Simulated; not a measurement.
**Ti3W2N5: one candidate of a structure search**

Aim: relax a trial structure of Ti3W2N5 and see where it ends.

Method: DFT PBE, scalar-relativistic, plane waves, PAW.

### Step 1. The structure to begin with

It takes space group P-6m2 (No. 187, hexagonal). Conventional cell: a = 3.121 Å, b = 3.121 Å, c = 15.280 Å, α = 90.00°, β = 90.00°, γ = 120.00°. Around Ti (site symmetry 3m) lie 6 N at 2.36 Å. Ti (site symmetry -6m2) is surrounded by 6 N at 2.36 Å. W (site symmetry 3m) is surrounded by 6 N at 2.36 Å. Around N (site symmetry -6m2) lie 6 Ti at 2.36 Å. N (site symmetry 3m) has 3 Ti at 2.36 Å and 3 W at 2.36 Å as nearest neighbours.

As a file:

```cif
data_structure
_symmetry_space_group_name_H-M 'P-6m2'
_symmetry_Int_Tables_number 187
_cell_length_a 3.1207
_cell_length_b 3.1207
_cell_length_c 15.2798
_cell_angle_alpha 90.000
_cell_angle_beta 90.000
_cell_angle_gamma 120.000
_cell_volume 128.87
loop_
_atom_site_label
_atom_site_type_symbol
_atom_site_symmetry_multiplicity
_atom_site_Wyckoff_symbol
_atom_site_fract_x
_atom_site_fract_y
_atom_site_fract_z
_atom_site_occupancy
Ti1 Ti 2 g 0.00000 0.00000 0.10000 1
Ti2 Ti 1 b 0.00000 0.00000 0.50000 1
W1 W 2 g 0.00000 0.00000 0.30000 1
N1 N 1 e 0.66667 0.33333 0.00000 1
N2 N 2 i 0.66667 0.33333 0.20000 1
N3 N 2 i 0.66667 0.33333 0.40000 1
```

The start is an ordering of an alloy on its end members' structure types: elements ordered on the sites of the WN type, W/Ti on W (P-6m2, No. 187).

### Step 2. A first look at the guess

File input.yaml:

```yaml
crystal:
  lattice:
    - [3.12074686, 0.0, 0.0]
    - [-1.56037343, 2.70264606, 0.0]
    - [0.0, 0.0, 15.27978902]
  atoms:
    - { symbol: Ti, position: [0.33333333, 0.66666667, 0.1], spin: 1.0 }
    - { symbol: Ti, position: [0.33333333, 0.66666667, 0.5], spin: 1.0 }
    - { symbol: Ti, position: [0.33333333, 0.66666667, 0.9], spin: 1.0 }
    - { symbol: W, position: [0.33333333, 0.66666667, 0.3] }
    - { symbol: W, position: [0.33333333, 0.66666667, 0.7] }
    - { symbol: "N", position: [0.0, 0.0, 0.0] }
    - { symbol: "N", position: [0.0, 0.0, 0.2] }
    - { symbol: "N", position: [0.0, 0.0, 0.4] }
    - { symbol: "N", position: [0.0, 0.0, 0.6] }
    - { symbol: "N", position: [0.0, 0.0, 0.8] }
basis:
  ecutwfc: 420
kpoints:
  mp_grid: { grid: [6, 6, 1] }
hamiltonian:
  xc: pbe
scf:
  occupations: { method: gaussian, width: 0.1 }
  lower_state_search: "off"
output:
  forces: true
  stress: true
  eigenvalues: true
  populations: true
magnetization:
  spin_polarized: true
```

Launch:

```
dft run input.yaml --threads 1 --pin off --max-ram 2560MiB --backend cpu --events-out ev --progress --plain --runs-dir out
```

The log of the run, shortened:

```text
[...]
SCF converged after 20 iterations
Magnetization: 0.9419 μB (44.9710 up, 44.0290 down)
Absolute magnetization: 1.0609 μB (∫|ρ↑−ρ↓|, with the PAW one-centre terms)
Spin contamination: 0.0194 ħ² per cell (⟨S²⟩ above its minimum at these occupations)
[...]
Free energy (F): -30193.753498 eV
[...]
E sigma→0 (E₀):  -30193.739840 eV
Entropy (-TS):   -0.027317 eV (-2.732 meV/atom)
Fermi energy:    13.543494 eV
[...]
--- Forces (eV/Å), atoms counted from 1 ---
  atom   1  Ti     0.00000000    -0.00000000    -1.14523691
  atom   2  Ti    -0.00000000     0.00000000     0.00000000
  atom   3  Ti     0.00000000     0.00000000     1.14523691
[...]
  atom   8  N     -0.00000000     0.00000000    -1.39647895
[...]
--- Stress (GPa, compression-positive) ---
      -42.634609       0.000000       0.000000
       -0.000000     -42.634609       0.000000
        0.000000       0.000000     -54.242154
  P = ⅓ Tr σ = -46.5038 GPa (-465.038 kbar)
--- Band table (eV; the first three rows and the last of 14) ---
[...]
--- Löwdin populations: 10 sites ---
  site symbol       q [e]    m [muB]
     0     Ti     11.1220     0.4455
     1     Ti     11.1744     0.0239
     2     Ti     11.1220     0.4455
     3      W     13.0454     0.0202
     4      W     13.0454     0.0202
     5      N      5.8209    -0.0298
     6      N      5.7938    -0.0148
     7      N      5.7831     0.0004
     8      N      5.7831     0.0004
     9      N      5.7938    -0.0148
  spilling = 0.005797 (of n_electrons = 89.000000)
```

Wall time 52 s (1 thread of Intel Xeon at 2.50GHz (Skylake/Cascade Lake), shared host); peak memory 0.43 GiB.

By site:

```csv
atom,moment in the atom's sphere (μB),Löwdin electrons
Ti1,0.28,11.12
Ti2,0.01,11.17
Ti3,0.28,11.12
W4,0.01,13.05
W5,0.01,13.05
N6,-0.03,5.82
N7,-0.01,5.79
N8,0.00,5.78
N9,0.00,5.78
N10,-0.01,5.79
```

The Löwdin counts miss 0.52 of the 89 electrons, which the atomic orbitals do not span, so they are no charges.

Read-out: pressure -46.5 GPa, largest force 1.54 eV/Å, gap on this mesh none (metal). A guess like this is first relaxed loosely on the coarse mesh.

### Step 3. A loose first relaxation

Edit input.yaml of step 2 so:

```diff
@@ -32 +32,6 @@
   spin_polarized: true
+relax:
+  adjacent_minimum: "off"
+  f_tol: 0.04
+  max_steps: 70
+  cell: { stress_tol: 0.4 }
```

Launch:

```
dft run input.yaml --threads 1 --pin off --max-ram 2560MiB --backend cpu --events-out ev --progress --plain --runs-dir out
```

The log of the run:

```text
Warning: RAYON_NUM_THREADS=1 ignored (pool sized by the plan → 1); use --threads N
Engine: dft, x86_64-unknown-linux-gnu
Pseudopotentials: kind: paw
Pseudopotential: Ti, paw, valence charge 12, recommended cutoff 420 eV (normal), Ti.paw
Pseudopotential: W, paw, valence charge 14, recommended cutoff 420 eV (normal), W.paw
Pseudopotential: N, paw, valence charge 5, recommended cutoff 420 eV (normal), N.paw
Functional definition: PBE
  parameter kappa = 0.804
  parameter beta = 0.06672455060314922
  exchange = pbe_x(kappa = kappa, mu = beta*pi^2/3)
  correlation = pbe_c(beta = beta)
Crystal: 10 atoms, lattice volume = 128.874 Å³
Basis set: ecut = 420 eV, 2487 PW (Γ), exchange–correlation on 48×48×216 points (8 copies of the dense FFT grid, shifted against one another)
Bands: 56, of which v1, the nominal top of the filled ones, is band 45 counted from 1 (44 counted from 0)
Symmetry: 12 space group operations
Space group: P-6m2 (ITA 187), of the structure as read, at distance tolerance 5.1e-5 Å
Magnetic group: BNS 187.209 (UNI 1439), of the structure as read, at distance tolerance 5.1e-5 Å
k-points: 7 of 36 (time reversal used)
Non-local potential: Ti, projectors of the file, l = 0: 3, l = 1: 2, l = 2: 3, l = 3: 1
Non-local potential: W, projectors of the file, l = 0: 3, l = 1: 2, l = 2: 2, l = 3: 1
Non-local potential: N, projectors of the file, l = 0: 2, l = 1: 2, l = 2: 1
PAW form: soft (Blöchl's): semilocal exchange-correlation on the pseudo side does not see the compensation charge
PAW one-centre angular grid: Ti, 590 points (default); XC on 64 Gauss nodes
PAW one-centre angular grid: W, 590 points (default); XC on 64 Gauss nodes
PAW one-centre angular grid: N, 110 points (default); XC on 64 Gauss nodes
Initial density: superposition of atomic densities (chi_scale 0.1, normalization cell, long waves of neutral atoms (reshape's long-wave potential 3.17 eV rms, cloud 2.31 Å wide))
Starting moments: Σ|m| = 3 μB on 3 of 10 sites
Initial wavefunctions: pseudopotential atomic-orbital guess
Functional: x = pbe(κ = 0.804, μ = 0.2195149727645171), c = pbe(β = 0.06672455060314922)
SCF iter   1: F=—  HF=-30210.493678 eV  |F-HF|=—  |Δ(HF+E_count)|=         —  Δρ=1.09e-1 (↑9.77e-2 ↓1.09e-1)  dr2=2.79e2  dr2_m=3.58e-1  M=2.191 μB ∫|m|=2.656 μB  β_m=0.30  ethr=3.10e-3  ⟨swp⟩=6.0  Hψ=2925  notcnv=0
preconditioner: auto → Kerker (q_TF=auto, 2.565 Å⁻¹)  [metal: Δε(μ)=0.032 eV  Ē_g=6.562 eV  σ=0.100 eV  W_gap=0.18  n_scr=42 (ndim 8)  ℏωp=22.9 eV  f_vac=0.000  D(μ)=5.38/eV (n_scr^D=54)]
spin=Collinear: Kerker preconditioning applied to the charge; magnetization (m = ρ↑ − ρ↓) channel mixes plain (no charge-response kernel on spin).
SCF iter   2: F=—  HF=-30196.705349 eV  |F-HF|=—  |Δ(HF+E_count)|=    1.38e1  Δρ=5.22e-2 (↑5.22e-2 ↓4.15e-2)  dr2=4.71e1  dr2_m=9.67e-1  M=0.791 μB ∫|m|=1.199 μB  β_m=0.30  ethr=3.10e-3  ⟨swp⟩=4.2  Hψ=1791  notcnv=0  defer=49
SCF iter   3: F=—  HF=-30194.679759 eV  |F-HF|=—  |Δ(HF+E_count)|=    2.03e0  Δρ=3.17e-2 (↑3.17e-2 ↓2.58e-2)  dr2=1.01e1  dr2_m=4.95e-1  M=0.814 μB ∫|m|=1.225 μB  β_m=0.30  ethr=3.10e-3  ⟨swp⟩=3.8  Hψ=1598  notcnv=0  defer=69
SCF iter   4: F=—  HF=-30194.036889 eV  |F-HF|=—  |Δ(HF+E_count)|=   6.43e-1  Δρ=2.11e-2 (↑2.11e-2 ↓1.78e-2)  dr2=3.41e0  dr2_m=2.60e-1  M=0.851 μB ∫|m|=1.166 μB  β_m=0.30  ethr=3.10e-3  ⟨swp⟩=4.2  Hψ=1297  notcnv=0  defer=70
SCF iter   5: F=—  HF=-30193.830072 eV  |F-HF|=—  |Δ(HF+E_count)|=   2.07e-1  Δρ=1.41e-2 (↑1.41e-2 ↓1.23e-2)  dr2=6.99e-1  dr2_m=1.40e-1  M=0.880 μB ∫|m|=1.149 μB  β_m=0.30  ethr=3.10e-3  ⟨swp⟩=3.9  Hψ=1141  notcnv=0  defer=62
SCF iter   6: F=—  HF=-30193.751531 eV  |F-HF|=—  |Δ(HF+E_count)|=   7.85e-2  Δρ=9.63e-3 (↑9.63e-3 ↓8.81e-3)  dr2=1.82e-1  dr2_m=7.98e-2  M=0.883 μB ∫|m|=1.113 μB  β_m=0.30  ethr=7.86e-4  ⟨swp⟩=2.9  Hψ=1179  notcnv=0  defer=62
SCF iter   7: F=—  HF=-30193.731135 eV  |F-HF|=—  |Δ(HF+E_count)|=   2.04e-2  Δρ=8.26e-3 (↑4.97e-3 ↓8.26e-3)  dr2=7.07e-2  dr2_m=4.61e-2  M=0.879 μB ∫|m|=1.085 μB  β_m=0.30  ethr=2.04e-4  ⟨swp⟩=2.1  Hψ=1194  notcnv=0  defer=61
Mixer restart at iter 7: flushing history
spin-set hold released at iteration 7 (site moments contracting): the magnetisation degrees of freedom join the quasi-Newton model from the next iteration; the mixer history was flushed
SCF iter   8: F=—  HF=-30193.737433 eV  |F-HF|=—  |Δ(HF+E_count)|=   6.30e-3  Δρ=5.49e-3 (↑4.56e-3 ↓5.49e-3)  dr2=2.45e-2  dr2_m=2.79e-2  M=0.878 μB ∫|m|=1.060 μB  β_m=0.60  ethr=7.95e-5  ⟨swp⟩=1.9  Hψ=885  notcnv=0  defer=61
SCF iter   9: F=—  HF=-30193.753882 eV  |F-HF|=—  |Δ(HF+E_count)|=   1.64e-2  Δρ=2.82e-3 (↑1.54e-3 ↓2.82e-3)  dr2=3.09e-2  dr2_m=2.84e-3  M=0.882 μB ∫|m|=1.016 μB  β_m=0.57  ethr=2.75e-5  ⟨swp⟩=2.1  Hψ=1020  notcnv=0  defer=61
SCF iter  10: F=—  HF=-30193.753428 eV  |F-HF|=—  |Δ(HF+E_count)|=   4.53e-4  Δρ=6.64e-4 (↑4.21e-4 ↓6.64e-4)  dr2=2.63e-3  dr2_m=2.10e-4  M=0.899 μB ∫|m|=1.009 μB  β_m=0.66  ethr=2.75e-5  ⟨swp⟩=2.0  Hψ=1047  notcnv=0  defer=61
SCF iter  11: F=—  HF=-30193.753493 eV  |F-HF|=—  |Δ(HF+E_count)|=   6.45e-5  Δρ=4.73e-4 (↑4.73e-4 ↓3.20e-4)  dr2=2.30e-3  dr2_m=8.51e-5  M=0.906 μB ∫|m|=1.015 μB  β_m=0.74  ethr=2.96e-6  ⟨swp⟩=2.1  Hψ=939  notcnv=0  defer=61
SCF iter  12: F=—  HF=-30193.753501 eV  |F-HF|=—  |Δ(HF+E_count)|=   8.16e-6  Δρ=2.54e-4 (↑2.28e-4 ↓2.54e-4)  dr2=4.22e-4  dr2_m=2.58e-5  M=0.928 μB ∫|m|=1.038 μB  β_m=0.70  ethr=2.59e-6  ⟨swp⟩=2.1  Hψ=872  notcnv=0  defer=61
SCF iter  13: F=—  HF=-30193.753484 eV  |F-HF|=—  |Δ(HF+E_count)|=   1.65e-5  Δρ=1.11e-4 (↑1.11e-4 ↓1.03e-4)  dr2=4.55e-5  dr2_m=1.04e-5  M=0.933 μB ∫|m|=1.045 μB  β_m=0.83  ethr=4.74e-7  ⟨swp⟩=2.0  Hψ=966  notcnv=0  defer=61
SCF iter  14: F=—  HF=-30193.753498 eV  |F-HF|=—  |Δ(HF+E_count)|=   1.31e-5  Δρ=8.83e-5 (↑6.31e-5 ↓8.83e-5)  dr2=6.90e-5  dr2_m=2.84e-6  M=0.938 μB ∫|m|=1.054 μB  β_m=0.83  ethr=5.11e-8  ⟨swp⟩=2.1  Hψ=1048  notcnv=0  defer=61
SCF iter  15: F=—  HF=-30193.753498 eV  |F-HF|=—  |Δ(HF+E_count)|=   7.35e-7  Δρ=2.80e-5 (↑2.39e-5 ↓2.80e-5)  dr2=2.16e-5  dr2_m=3.53e-7  M=0.941 μB ∫|m|=1.059 μB  β_m=0.76  ethr=5.11e-8  ⟨swp⟩=2.0  Hψ=929  notcnv=0  defer=61
SCF iter  16: F=—  HF=-30193.753498 eV  |F-HF|=—  |Δ(HF+E_count)|=   2.16e-7  Δρ=2.03e-5 (↑8.54e-6 ↓2.03e-5)  dr2=7.40e-6  dr2_m=1.16e-7  M=0.941 μB ∫|m|=1.060 μB  β_m=0.80  ethr=2.42e-8  ⟨swp⟩=1.6  Hψ=757  notcnv=0  defer=61
SCF iter  17: F=—  HF=-30193.753498 eV  |F-HF|=—  |Δ(HF+E_count)|=   9.00e-8  Δρ=1.14e-5 (↑5.83e-6 ↓1.14e-5)  dr2=9.16e-7  dr2_m=2.11e-8  M=0.942 μB ∫|m|=1.060 μB  β_m=0.69  ethr=8.31e-9  ⟨swp⟩=1.9  Hψ=814  notcnv=0  defer=61
SCF iter  18: F=—  HF=-30193.753498 eV  |F-HF|=—  |Δ(HF+E_count)|=   1.60e-8  Δρ=4.68e-6 (↑4.68e-6 ↓4.52e-6)  dr2=4.90e-7  dr2_m=6.14e-9  M=0.942 μB ∫|m|=1.061 μB  β_m=0.61  ethr=1.03e-9  ⟨swp⟩=2.0  Hψ=988  notcnv=0  defer=61
iter 19 did not close the SCF: its close was put off for a magnetic moment that had not settled (scf_convergence_deferred on its scf_iter line)
SCF iter  19: F=-30193.753498 eV  HF=-30193.753498 eV  |F-HF|=1.65e-8  |Δ(HF+E_count)|=   1.15e-8  Δρ=1.20e-6 (↑1.06e-6 ↓1.20e-6)  dr2=1.88e-8  dr2_m=7.70e-10  M=0.942 μB ∫|m|=1.061 μB  β_m=0.67  ethr=1.12e-10  ⟨swp⟩=13.1  Hψ=3795  notcnv=0
SCF iter  20: F=-30193.753498 eV  HF=-30193.753498 eV  |F-HF|=1.65e-9  |Δ(HF+E_count)|=  5.82e-11  Δρ=6.78e-7 (↑6.78e-7 ↓5.96e-7)  dr2=2.23e-9  dr2_m=2.32e-10  M=0.942 μB ∫|m|=1.061 μB  ethr=2.12e-11  ⟨swp⟩=1.1  Hψ=1715  notcnv=0
SCF 1 converged in 20 iterations: F = -30193.753498 eV  dr2 = 2.23e-9
relax step   1: F+E_penalty+E_count = -30193.75349818 eV  Δ(F+E_penalty+E_count) = +0.000e0 eV  max|allowed force component| = 1.539e0 eV/Å  Δτ_max = 0.0000 Å  P = -46.504 GPa  Ω = 128.874 Å³  (20 SCF iters, dr2 threshold 1.00e-7 eV, accepted)
[... from here on, the SCF cycles and remarks between the steps are left out ...]
relax step   2: F+E_penalty+E_count = -30198.01915244 eV  Δ(F+E_penalty+E_count) = -4.266e0 eV  max|allowed force component| = 1.075e0 eV/Å  Δτ_max = 0.0396 Å  P = -29.657 GPa  Ω = 112.861 Å³  energy of the carried Pulay correction = +3.916e-2 eV  (16 SCF iters, dr2 threshold 1.00e-6 eV, accepted)
relax step   3: F+E_penalty+E_count = -30199.35430453 eV  Δ(F+E_penalty+E_count) = -1.335e0 eV  max|allowed force component| = 8.623e-1 eV/Å  Δτ_max = 0.0667 Å  P = +10.127 GPa  Ω = 97.375 Å³  energy of the carried Pulay correction = +8.232e-2 eV  (16 SCF iters, dr2 threshold 1.00e-6 eV, accepted)
relax step   4: F+E_penalty+E_count = -30199.47409427 eV  Δ(F+E_penalty+E_count) = -1.198e-1 eV  max|allowed force component| = 1.336e-1 eV/Å  Δτ_max = 0.0318 Å  P = -1.055 GPa  Ω = 100.295 Å³  energy of the carried Pulay correction = +7.373e-2 eV  (15 SCF iters, dr2 threshold 1.00e-6 eV, accepted)
relax step   5: F+E_penalty+E_count = -30199.47696190 eV  Δ(F+E_penalty+E_count) = -2.868e-3 eV  max|allowed force component| = 1.204e-2 eV/Å  Δτ_max = 0.0056 Å  P = +0.048 GPa  Ω = 99.925 Å³  energy of the carried Pulay correction = +7.481e-2 eV  (13 SCF iters, dr2 threshold 1.00e-6 eV, accepted)
relax step   6: F+E_penalty+E_count = -30199.44863955 eV  Δ(F+E_penalty+E_count) = +2.832e-2 eV  max|allowed force component| = 1.278e-2 eV/Å  Δτ_max = 0.0000 Å  P = -0.368 GPa  Ω = 99.925 Å³  stress off target by 4.12e-1 GPa  SCF on the basis re-selected at this cell (its energy is not comparable with the rows above)  (12 SCF iters)
relax step   7: F+E_penalty+E_count = -30199.44919039 eV  Δ(F+E_penalty+E_count) = -5.508e-4 eV  max|allowed force component| = 4.249e-3 eV/Å  Δτ_max = 0.0009 Å  P = +0.020 GPa  Ω = 99.795 Å³  energy of the carried Pulay correction = +3.968e-4 eV  (13 SCF iters, dr2 threshold 4.24e-7 eV, accepted)
relax step   8: F+E_penalty+E_count = -30199.44889402 eV  Δ(F+E_penalty+E_count) = +2.964e-4 eV  max|allowed force component| = 4.252e-3 eV/Å  Δτ_max = 0.0000 Å  P = +0.016 GPa  Ω = 99.795 Å³  stress off target by 3.96e-2 GPa  SCF on the basis re-selected at this cell (its energy is not comparable with the rows above)  (3 SCF iters)
basis re-selected at this cell: Δ(F+E_penalty+E_count) = +2.964e-4 eV, ΔP = -0.004 GPa vs the last step (what re-selecting the basis moved, of the pressure what is left beyond the Pulay correction that the steps carried, after the strain that the cell walked since its last selection, with what the two solves' SCF thresholds leave and, on support functions, any second-order correction that the steps lacked; it is no measure of the basis error at this ecutwfc). This SCF's stress stands 3.96e-2 GPa from its target on what of the cell is left free (relax.cell.stress_tol is 4.00e-1 GPa) and its largest allowed force component is 4.25e-3 eV/Å (relax.f_tol is 4.00e-2 eV/Å): within both
SCF converged after 3 iterations
Magnetization: 0.0650 μB (44.5325 up, 44.4675 down)
Absolute magnetization: 0.0717 μB (∫|ρ↑−ρ↓|, with the PAW one-centre terms)
Spin contamination: 0.0001 ħ² per cell (⟨S²⟩ above its minimum at these occupations)
Per-site moments (μB) at R_I (Å): [(0.015855995135008277, 0.8770810241063354), (0.0015119790061656044, 0.909645645515279), (0.01585599513500836, 0.877081024106335), (0.0005973233679035444, 0.8798000876273504), (0.0005973233679034893, 0.879800087627351), (-0.00035929476528509855, 0.877081024106335), (-0.0007453070722751948, 0.8798000876273504), (-6.158743853820872e-5, 0.8845873935158033), (-6.158743853821726e-5, 0.8845873935158024), (-0.0007453070722751818, 0.879800087627351)]
Free energy (F): -30199.448894 eV
Harris-Foulkes:  -30199.448894 eV  (|F-HF|=9.75e-10)
Internal energy: -30199.431971 eV  (E = F + TS)
E sigma→0 (E₀):  -30199.440432 eV
Entropy (-TS):   -0.016923 eV (-1.692 meV/atom)
Fermi energy:    18.568702 eV
--- Per-component energies (eV) ---
  E_band       = -402.684462
  E_kinetic    = 2385.412524
  E_local      = -3921.657710  (includes V_loc(G=0)·N_el)
  E_nonlocal   = 245.820908
  E_hartree    = 1489.830229
  E_xc         = -1134.447377
  E_vxc        = -1236.121309  (∫ρ·V_xc dr)
  E_paw        = -20902.237791  (= ΣΔE_a)
  E_vpaw       = -855.800118  (= ΣTr[D̂ρ^β])
  E_aug_tail   = 0.000764  (compensation charges beyond the density's cutoff)
  E_ewald      = -8362.153517
  E_smearing   = -0.016923  (= −TS)
  E_closure    = -0.000000  (closes the sum)
  Σ components = -30199.448894   (vs F -30199.448894, Δ=0.00e0)
--- Forces (eV/Å), atoms counted from 1 ---
  atom   1  Ti     0.00000000     0.00000000    -0.00425181
  atom   2  Ti     0.00000000     0.00000000     0.00000000
  atom   3  Ti     0.00000000     0.00000000     0.00425181
  atom   4  W     -0.00000000     0.00000000    -0.00197488
  atom   5  W     -0.00000000     0.00000000     0.00197488
  atom   6  N      0.00000000     0.00000000     0.00000000
  atom   7  N     -0.00000000     0.00000000     0.00378602
  atom   8  N      0.00000000     0.00000000    -0.00177525
  atom   9  N      0.00000000     0.00000000     0.00177525
  atom  10  N     -0.00000000     0.00000000    -0.00378602
  max |Σ_I F_I| component: 1.06e-15 eV/Å
--- Stress (GPa, compression-positive) ---
        0.039617       0.000000       0.000000
        0.000000       0.039617       0.000000
        0.000000       0.000000      -0.031716
  P = ⅓ Tr σ = 0.0158 GPa (0.158 kbar)
--- Band table (eV; the first three rows and the last of 14) ---
  k-point 0 ↑: bands = ["-56.9307", "-56.9307", "-38.5003", "-38.3572", "-38.2956", "-21.3540", "-21.3470", "-20.7853", "-20.7853", "-20.7852", "-20.7852", "-15.0000", "-14.9205", "-14.4515", "-14.4009", "-14.4009", "-14.3274", "-14.3274", "-14.2825", "-14.2825", "0.6304", "0.9408", "2.3272", "2.9287", "3.6187", "9.6203", "10.0286", "12.8251", "13.3648", "13.4934", "13.4934", "13.5499", "13.5499", "14.6730", "14.6730", "14.7076", "14.7076", "15.3738", "15.8099", "15.8099", "15.9074", "17.7889", "18.0376", "18.4553", "18.4553", "18.7285", "18.7285", "19.5192", "19.5192", "19.6525", "19.6525", "20.0163", "20.8548", "21.1681", "21.1681", "21.4000"]
[... 3 lines left out ...]
--- Relaxed structure (6 steps of the walk, 6 accepted, 2 SCFs on fresh bases) ---
  F+E_penalty+E_count = -30199.44889402 eV   max|allowed force component| = 4.252e-3 eV/Å   (the final SCF, on the basis selected at the relaxed cell)
  cell:  # Å, volume = 99.7946 Å³
    - [2.873543500995746, 5.076909067965771e-33, 0.0]
    - [-1.436771750497873, 2.48856167074199, 0.0]
    - [0.0, 0.0, 13.955353156065637]
  atoms:
    - { symbol: Ti, position: [0.3333333333333333, 0.6666666666666666, 0.09529454222987865] }
    - { symbol: Ti, position: [0.3333333333333333, 0.6666666666666666, 0.5] }
    - { symbol: Ti, position: [0.3333333333333333, 0.6666666666666666, 0.9047054577701216] }
    - { symbol: W, position: [0.3333333333333333, 0.6666666666666666, 0.298534027037801] }
    - { symbol: W, position: [0.3333333333333333, 0.6666666666666666, 0.701465972962199] }
    - { symbol: N, position: [-1.8503717008154225e-17, 1.8503717008154225e-17, -1.7739154825147982e-22] }
    - { symbol: N, position: [-1.8503717008154225e-17, 1.8503717008154225e-17, 0.20248609321568056] }
    - { symbol: N, position: [-1.8503717008154225e-17, 1.8503717008154225e-17, 0.39589981786336986] }
    - { symbol: N, position: [-1.8503717008154225e-17, 1.8503717008154225e-17, 0.6041001821366304] }
    - { symbol: N, position: [-1.8503717008154225e-17, 1.8503717008154225e-17, 0.7975139067843197] }
--- Löwdin populations: 10 sites ---
  site symbol       q [e]    m [muB]
     0     Ti     11.2649     0.0292
     1     Ti     11.3082     0.0028
     2     Ti     11.2649     0.0292
     3      W     13.0679     0.0009
     4      W     13.0679     0.0009
     5      N      5.7096     0.0003
     6      N      5.7251    -0.0009
     7      N      5.7154    -0.0000
     8      N      5.7154    -0.0000
     9      N      5.7251    -0.0009
  spilling = 0.004897 (of n_electrons = 89.000000)
```

Run time: 5.6 min. Hardware: 1 thread of Intel Xeon at 2.50GHz (Skylake/Cascade Lake), shared host; peak memory 0.47 GiB.

Step by step:

| step | E - E(step 1) (eV/cell) | largest force component (eV/Å) | pressure (GPa) | volume (Å³) |
| --- | --- | --- | --- | --- |
| 1 | 0.0000 | 1.5389 | -46.50 | 128.87 |
| 2 | -4.2657 | 1.0754 | -29.66 | 112.86 |
| 3 | -5.6008 | 0.8623 | 10.13 | 97.38 |
| 4 | -5.7206 | 0.1336 | -1.06 | 100.30 |
| 5 | -5.7235 | 0.0120 | 0.05 | 99.93 |
| 6 | -5.6951 | 0.0128 | -0.37 | 99.93 |
| 7 | -5.6957 | 0.0042 | 0.02 | 99.79 |
| 8 | -5.6954 | 0.0043 | 0.02 | 99.79 |

Step 1 is the start. Steps 6, 8 each repeat the geometry before them on a plane-wave basis chosen anew, so the energy can jump there without any move.

|  | before | after | change |
| --- | --- | --- | --- |
| a (Å) | 3.121 | 2.874 | -7.9 % |
| b (Å) | 3.121 | 2.874 | -7.9 % |
| c (Å) | 15.280 | 13.955 | -8.7 % |
| volume (Å³/atom) | 12.89 | 9.98 | -22.6 % |
| shortest distance (Å) | 2.362 | 2.126 | -10.0 % |
| space group (0.01 Å) | P-6m2 | P-6m2 | same |

Forces and stress were held to the start's 12 operations: a distortion of lower symmetry was not tested.

By site:

```csv
atom,Löwdin electrons
Ti1,11.26
Ti2,11.31
Ti3,11.26
W4,13.07
W5,13.07
N6,5.71
N7,5.73
N8,5.72
N9,5.72
N10,5.73
```

The Löwdin counts miss 0.44 of the 89 electrons, which the atomic orbitals do not span, so they are no charges.

[end of part 1 of 4]
